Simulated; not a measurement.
# A two-dimensional sheet of SnSeS of the 1H type: a line through an energy map

Program: an electronic-structure code. Level of theory: DFT PBE+D3(BJ), scalar-relativistic, plane waves, PAW. These are calculated values, not measurements.

**1. The system as given**

Symmetry: P3m1, No. 156, trigonal system. Conventional cell: a = 3.572 Å, b = 3.572 Å, c = 32.000 Å, α = 90.00°, β = 90.00°, γ = 120.00°. Sn (site symmetry 3m) has 3 S at 2.50 Å and 3 Se at 2.59 Å as nearest neighbours. S (site symmetry 3m) has 3 Sn at 2.50 Å as nearest neighbours. Se (site symmetry 3m) is surrounded by 3 Sn at 2.59 Å.

Coordinates:

```xyz
3
Lattice="3.5720 0.0000 0.0000 -1.7860 3.0934 0.0000 0.0000 0.0000 32.0000" Properties=species:S:1:pos:R:3 pbc="T T T"
Sn    0.0000    0.0000   16.0452
S     0.0000    2.0623   17.4662
Se    0.0000    2.0623   14.4802
```


**2. The scan**

Atoms count from 1 in the order of the input.

The lattice constant and the thickness of a sheet are varied, nothing relaxed.

First coordinate, lattice constant a of the sheet (both vectors scaled alike): 7 values from 3.377 to 3.964 Å. Second coordinate, thickness: height of S2 above Se3, all heights scaled alike: 7 values from 2.986 to 3.680 Å.

Nothing else is relaxed. Points are written as (first, second).

**3. Point (3.572 Å, 2.986 Å)**

Along c the cell is not periodic, so the sheet has no images above or below.

input.yaml reads:

```yaml
crystal:
  lattice:
    - [3.572, 0.0, 0.0]
    - [-1.786, 3.0934427423, 0.0]
    - [0.0, 0.0, 32.0]
  atoms:
    - { symbol: Sn, position: [0.0, 0.0, 0.5014111614] }
    - { symbol: S, position: [0.3333333333, 0.6666666667, 0.5458200881] }
    - { symbol: Se, position: [0.3333333333, 0.6666666667, 0.4525075881] }
  periodic: [true, true, false]
basis:
  ecutwfc: 420
kpoints:
  mp_grid: { grid: [12, 12, 1] }
hamiltonian:
  xc: pbe
  dispersion: d3bj
scf:
  occupations: { method: gaussian, width: 0.01 }
output:
  forces: true
  stress: true
  eigenvalues: true
```

Command:

```bash
$ dft run input.yaml --threads 1 --pin off --max-ram 3072MiB --backend cpu --events-out ev --progress --plain --runs-dir out
```

**Question.** How long does this run take on 1 thread of Intel Xeon Platinum 8488C (Sapphire Rapids), shared host, and how much memory does it need?

About 14 s, with a peak of 0.58 GiB.
